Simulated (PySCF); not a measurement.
# GeSiH6O2 (SMILES O[SiH2][O][GeH3]) at PBE/cc-pVDZ

Aim: the vertical ionisation energy of GeSiH6O2 at PBE/cc-pVDZ, from 2 runs. The job is set up through a Python script.

The results are computed with PySCF 2.14.0.

## Step 1: Starting point

GeSiH6O2 has 10 atoms, charge 0, and is taken as a singlet. SMILES: `O[SiH2][O][GeH3]`. Geometry: relaxed at PBE0-D4/def2-TZVP. This is one conformer, not always the lowest.

Bond lengths: O1–Si2 1.644 Å, Si2–O3 1.628 Å, O3–Ge4 1.779 Å, O1–H5 0.958 Å, Si2–H6 1.482 Å, Si2–H7 1.484 Å, Ge4–H8 1.536 Å, Ge4–H9 1.533 Å, Ge4–H10 1.538 Å. Some angles: O1–Si2–O3 112.9°, Si2–O3–Ge4 133.2°, O1–Si2–H6 104.1°, O1–Si2–H7 110.7°, O3–Si2–H6 110.8°, O3–Si2–H7 106.1°, Si2–O1–H5 117.7°, O3–Ge4–H8 107.9°, O3–Ge4–H9 105.8°, O3–Ge4–H10 108.6°.

## Step 2: The energy at PBE/cc-pVDZ

Input file run.py:

```python
from pyscf import gto, dft

mol = gto.Mole()
mol.atom = '''
O       -1.232000       1.292500      -1.194500
Si      -0.170100       1.366700       0.058000
O        0.009600      -0.059300       0.822200
Ge       0.612100      -1.651600       0.304700
H       -2.161700       1.193200      -0.985300
H        1.102700       1.790700      -0.572300
H       -0.637900       2.328200       1.086900
H       -0.584100      -2.461900      -0.216100
H        1.221900      -2.293000       1.556600
H        1.664600      -1.444700      -0.797100
'''
mol.verbose = 4
mol.max_memory = 1860
mol.basis = 'cc-pvdz'
mol.spin = 0
mol.build()

calc0 = dft.RKS(mol, xc='pbe')
calc0.conv_tol = 1e-10
calc0.grids.level = 2
calc0.kernel()
if not calc0.converged:
    calc0 = calc0.newton().run(calc0.mo_coeff, calc0.mo_occ)

energy = calc0.e_tot
print('Final energy', energy)
```

Started as:

```
$ OMP_NUM_THREADS=1 python run.py
```

Standard output:

```text
PySCF version 2.14.0

[... 85 lines left out ...]
converged SCF energy = -2519.95663655797
Final energy -2519.95663655797
```

It took 12 s on 1 thread of Arm Neoverse V1, shared host; peak memory 0.49 GiB.

## Step 3: The doublet cation at the same level

Input file input.py:

```python
from pyscf import gto, dft

system = gto.M(
    atom='''
O       -1.232000       1.292500      -1.194500
Si      -0.170100       1.366700       0.058000
O        0.009600      -0.059300       0.822200
Ge       0.612100      -1.651600       0.304700
H       -2.161700       1.193200      -0.985300
H        1.102700       1.790700      -0.572300
H       -0.637900       2.328200       1.086900
H       -0.584100      -2.461900      -0.216100
H        1.221900      -2.293000       1.556600
H        1.664600      -1.444700      -0.797100
''',
    charge=1,
    basis='cc-pvdz',
    verbose=3,
    max_memory=1860,
    spin=1,
)

mf = dft.UKS(system, xc='pbe')
mf.grids.level = 2
mf.conv_tol = 1e-10
mf.kernel()
if not mf.converged:
    mf = mf.newton().run(mf.mo_coeff, mf.mo_occ)

etot = mf.e_tot
print('Final energy', etot)
```

Started as:

```
$ OMP_NUM_THREADS=1 python input.py
```

Standard output:

```text
WARN: HOMO -0.333085265173722 >= LUMO -0.333085265173721

converged SCF energy = -2519.59465013131  <S^2> = 0.75254087  2S+1 = 2.0025393
Final energy -2519.5946501313074
```

It took 29 s on 1 thread of Arm Neoverse V1, shared host; peak memory 0.51 GiB.

## Step 4: Summary of results

Level: PBE/cc-pVDZ.

```
                                          quantity           value
                    singlet GeSiH6O2: total energy  -2519.95664 Eh
                   singlet GeSiH6O2: dipole moment          1.36 D
                     singlet GeSiH6O2: HOMO energy        -6.87 eV
                     singlet GeSiH6O2: LUMO energy        -0.52 eV
                   singlet GeSiH6O2: HOMO–LUMO gap         6.34 eV
                      doublet cation: total energy  -2519.59465 Eh
doublet cation: HOMO energy (highest over α and β)       -12.84 eV
 doublet cation: LUMO energy (lowest over α and β)       -12.76 eV
                              doublet cation: ⟨S²⟩           0.753
vertical ionisation energy (to the doublet cation)        9.850 eV
```

What this shows: Removing an electron at fixed nuclei costs 9.85 eV (950 kJ/mol). The negative HOMO energy of the first species, 6.87 eV, lies 2.98 eV below that difference. Mulliken charges (singlet GeSiH6O2) run from -0.45 on O3 to +0.49 on Si2.
